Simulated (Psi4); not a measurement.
**CH5Ga (GaH2Me) at MP2/aug-cc-pVDZ**

Aim: the vertical singlet–triplet gap of CH5Ga (GaH2Me) at MP2/aug-cc-pVDZ, from 2 runs. 

The results are computed with Psi4 1.11.

1 further run of the same task is left out (set aside as unsound or not needed).

### 1 The system as given

CH5Ga has 7 atoms, charge 0, and is taken as a singlet. As SMILES, `[H][Ga]([H])[CH3]`. Geometry: a GFN2-xTB relaxation, a rough one for these elements and not checked as a minimum.

Bond lengths: Ga1–C4 2.019 Å, Ga1–H2 1.580 Å, Ga1–H3 1.580 Å, C4–H5 1.094 Å, C4–H6 1.095 Å, C4–H7 1.095 Å. Angles: Ga1–C4–H5 111.2°, Ga1–C4–H6 111.0°, Ga1–C4–H7 111.1°, H2–Ga1–C4 123.7°, H3–Ga1–C4 124.2°, H5–C4–H6 107.6°, H5–C4–H7 107.4°, H6–C4–H7 108.4°, H2–Ga1–H3 112.1°.

### 2 The energy at MP2/aug-cc-pVDZ

run.py

```python
import psi4

psi4.set_memory(1600000000)
psi4.set_num_threads(1)
psi4.set_output_file('psi4.out', False)

molecule = psi4.geometry("""
Ga     0.530950     0.929410     0.001880
H      2.107200     1.037040     0.032620
H     -0.161530     2.348530    -0.037430
C     -0.472660    -0.822080     0.002660
H     -0.574060    -1.221230    -1.011230
H     -1.480470    -0.696670     0.410990
H      0.050570    -1.574990     0.600500
symmetry c1
""")

options = {'reference': 'rhf', 'puream': True, 'e_convergence': 1e-09, 'd_convergence': 1e-08, 'scf_type': 'pk', 'num_frozen_docc': 10, 'mp2_type': 'conv'}
psi4.set_options(options)

e_tot, wfn = psi4.energy("mp2/aug-cc-pVDZ", molecule=molecule, return_wfn=True)
print(f'mp2/aug-cc-pVDZ energy: {e_tot:.10f} Eh')
for k, v in sorted(psi4.core.scalar_variables().items()):
    print(f'{k:45s} {v:18.10f}')
```

The run is started by

```sh
$ python run.py
```

psi4.out:

```text
[...]
  Running in c1 symmetry.
[...]
  Nuclear repulsion =  100.974340166639891
[...]
  Multiplicity = 1
[...]
  Nalpha       = 21
  Nbeta        = 21
[...]
    Number of basis functions: 104
[...]
   @RHF iter   1: -1963.24335177000330   -4.22476e+00   1.11222e-02 ADIIS/DIIS
[...]
   @RHF iter  10: -1963.97476678234852   -8.29914e-11   9.97121e-09 DIIS
[...]
    Orbital Energies [Eh]
    ---------------------
    Doubly Occupied:
       1A   -378.866466     2A    -48.212344     3A    -42.542766
       4A    -42.539840     5A    -42.539357     6A    -11.216535
       7A     -6.412672     8A     -4.508738     9A     -4.501446
      10A     -4.500606    11A     -1.212822    12A     -1.207713
      13A     -1.207388    14A     -1.203241    15A     -1.201412
      16A     -0.921362    17A     -0.574998    18A     -0.546403
      19A     -0.543735    20A     -0.408256    21A     -0.403265
[...]
  @RHF Final Energy: -1963.97476678234852
   => Energetics <=
    Nuclear Repulsion Energy =            100.9743401666398910
    One-Electron Energy =               -2939.3554823809890877
    Two-Electron Energy =                 874.4063754320003454
    Total Energy =                      -1963.9747667823485244
[...]
 Multipole Moments:
 ------------------------------------------------------------------------------------
     Multipole            Electronic (a.u.)      Nuclear  (a.u.)        Total (a.u.)
 ------------------------------------------------------------------------------------
 L = 1.  Multiply by 2.5417464519 to convert [e a0] to [Debye]
 Dipole X            :          2.6952392           -2.8625080           -0.1672688
 Dipole Y            :          4.7329590           -5.0144210           -0.2814619
 Dipole Z            :          0.0169081           -0.0131792            0.0037289
 Magnitude           :                                                    0.3274349
[...]
	SCS-MP2 Total Energy (a.u.)        : -1964.23755418038786
	SOS-MP2 Total Energy (a.u.)        : -1964.22028028597765
	SCSN-MP2 Total Energy (a.u.)       : -1964.06597294483390
[...]
	SOS-PI-MP2 Total Energy (a.u.)     : -1964.26119920324913
[...]
	MP2 Total Energy (a.u.)            : -1964.23118305193657
[...]
```

Standard output:

```text
mp2/aug-cc-pVDZ energy: -1964.2311830519 Eh
CURRENT CORRELATION ENERGY                         -0.2564162696
CURRENT ENERGY                                  -1964.2311830519
CURRENT REFERENCE ENERGY                        -1963.9747667823
DD SOLVATION ENERGY                                 0.0000000000
HF KINETIC ENERGY                                1963.0137272440
HF POTENTIAL ENERGY                             -3926.9884940263
HF TOTAL ENERGY                                 -1963.9747667823
HF VIRIAL RATIO                                     2.0004895735
MP2 CORRELATION ENERGY                             -0.2564162696
MP2 DOUBLES ENERGY                                 -0.2564162696
MP2 OPPOSITE-SPIN CORRELATION ENERGY               -0.2045945864
MP2 SAME-SPIN CORRELATION ENERGY                   -0.0518216832
MP2 SINGLES ENERGY                                  0.0000000000
MP2 TOTAL ENERGY                                -1964.2311830519
NUCLEAR REPULSION ENERGY                          100.9743401666
ONE-ELECTRON ENERGY                             -2939.3554823810
PCM POLARIZATION ENERGY                             0.0000000000
PE ENERGY                                           0.0000000000
SCF ITERATION ENERGY                            -1963.9747667823
SCF ITERATIONS                                     10.0000000000
SCF TOTAL ENERGY                                -1963.9747667823
SCS(N)-MP2 CORRELATION ENERGY                      -0.0912061625
SCS(N)-MP2 TOTAL ENERGY                         -1964.0659729448
SCS-MP2 CORRELATION ENERGY                         -0.2627873980
SCS-MP2 TOTAL ENERGY                            -1964.2375541804
SCS-MP2-VDW CORRELATION ENERGY                     -0.2877919122
SCS-MP2-VDW TOTAL ENERGY                        -1964.2625586945
SOS-MP2 CORRELATION ENERGY                         -0.2455135036
SOS-MP2 TOTAL ENERGY                            -1964.2202802860
SOS-PI-MP2 CORRELATION ENERGY                      -0.2864324209
SOS-PI-MP2 TOTAL ENERGY                         -1964.2611992032
TWO-ELECTRON ENERGY                               874.4063754320
```

Run time: 25 s. Hardware: 1 thread of Intel Xeon Platinum 8259CL at 2.50GHz (Skylake/Cascade Lake), shared host; peak memory 0.67 GiB.

### 3 The triplet, same level

job.inp

```
memory 1600 mb

molecule {
  0 3
  Ga     1.00335009     1.75633036     0.00355269
  H      3.98203089     1.95972158     0.06164287
  H     -0.30524746     4.43807850    -0.07073245
  C     -0.89319795    -1.55350605     0.00502667
  H     -1.08481618    -2.30779024    -1.91094775
  H     -2.79768284    -1.31651550     0.77665854
  H      0.09556345    -2.97629975     1.13478054
  units au
  symmetry c1
}

set {
  reference       uhf
  puream          true
  e_convergence   1e-09
  d_convergence   1e-08
  scf_type        pk
  num_frozen_docc 10
  mp2_type        conv
  maxiter         200
}

E, wfn = energy("mp2/aug-cc-pVDZ", return_wfn=True)
print_variables()
```

The run is started by

```sh
$ psi4 -n 1 job.inp job.out
```

job.out:

```text
[...]
  Running in c1 symmetry.
[...]
  Nuclear repulsion =  100.974340143937383
[...]
  Multiplicity = 3
[...]
  Nalpha       = 22
  Nbeta        = 20
[...]
    Number of basis functions: 104
[...]
   @UHF iter   1: -1962.91803851125906   -3.89945e+00   1.14792e-02 DIIS/ADIIS
[...]
   @UHF iter  21: -1963.79353980500241   -1.29603e-11   6.78814e-09 DIIS
[...]
   @S^2 Observed:                2.071373442E+00
[...]
    Orbital Energies [Eh]
    ---------------------
    Alpha Occupied:
       1A   -378.878583     2A    -48.224825     3A    -42.554958
       4A    -42.554262     5A    -42.551768     6A    -11.215167
       7A     -6.424616     8A     -4.520658     9A     -4.516147
      10A     -4.511803    11A     -1.225359    12A     -1.224270
      13A     -1.218858    14A     -1.212564    15A     -1.211683
      16A     -0.913174    17A     -0.685330    18A     -0.569758
      19A     -0.540641    20A     -0.531907    21A     -0.415879
      22A     -0.202101
    Alpha Virtual:
      23A      0.029289    24A      0.029814    25A      0.034261
[...]
  @UHF Final Energy: -1963.79353980500241
   => Energetics <=
    Nuclear Repulsion Energy =            100.9743401439373827
    One-Electron Energy =               -2938.7219249184831824
    Two-Electron Energy =                 873.9540449695433608
    Total Energy =                      -1963.7935398050026379
  UHF NO Occupations:
  HONO-2 :   20  A 1.9711656
  HONO-1 :   21  A 1.0000000
[...]
 Multipole Moments:
 ------------------------------------------------------------------------------------
     Multipole            Electronic (a.u.)      Nuclear  (a.u.)        Total (a.u.)
 ------------------------------------------------------------------------------------
 L = 1.  Multiply by 2.5417464519 to convert [e a0] to [Debye]
 Dipole X            :          2.9208536           -2.8625080            0.0583457
 Dipole Y            :          5.1489689           -5.0144210            0.1345480
 Dipole Z            :         -0.0393154           -0.0131792           -0.0524946
 Magnitude           :                                                    0.1557660
[...]
	SCS-MP2 Total Energy (a.u.)        : -1964.04754496668602
	SOS-MP2 Total Energy (a.u.)        : -1964.02841628846090
	SCSN-MP2 Total Energy (a.u.)       : -1963.89453922603047
[...]
	SOS-PI-MP2 Total Energy (a.u.)     : -1964.06756236903720
[...]
	MP2 Total Energy (a.u.)            : -1964.04665624255949
[...]
```

It took 30 s on 1 thread of Intel Xeon Platinum 8259CL at 2.50GHz (Skylake/Cascade Lake), shared host; peak memory 0.67 GiB.

### 4 Summary of results

Level: MP2/aug-cc-pVDZ, 10 core orbitals frozen.

```
                                                           quantity           value
                                              singlet: total energy  -1964.23118 Eh
                       singlet: HOMO energy (Hartree–Fock orbitals)       -10.97 eV
                       singlet: LUMO energy (Hartree–Fock orbitals)         0.61 eV
                     singlet: HOMO–LUMO gap (Hartree–Fock orbitals)        11.58 eV
              singlet: correlation energy (10 core orbitals frozen)      -256.4 mEh
                                              triplet: total energy  -1964.04666 Eh
triplet: HOMO energy (Hartree–Fock orbitals) (highest over α and β)        -5.50 eV
 triplet: LUMO energy (Hartree–Fock orbitals) (lowest over α and β)        -2.83 eV
              triplet: correlation energy (10 core orbitals frozen)      -253.1 mEh
                         triplet: ⟨S²⟩ of the reference determinant           2.071
                   vertical energy of the triplet above the singlet        5.021 eV
```

What this shows: At this shape the triplet lies 5.02 eV (484 kJ/mol) above the singlet.
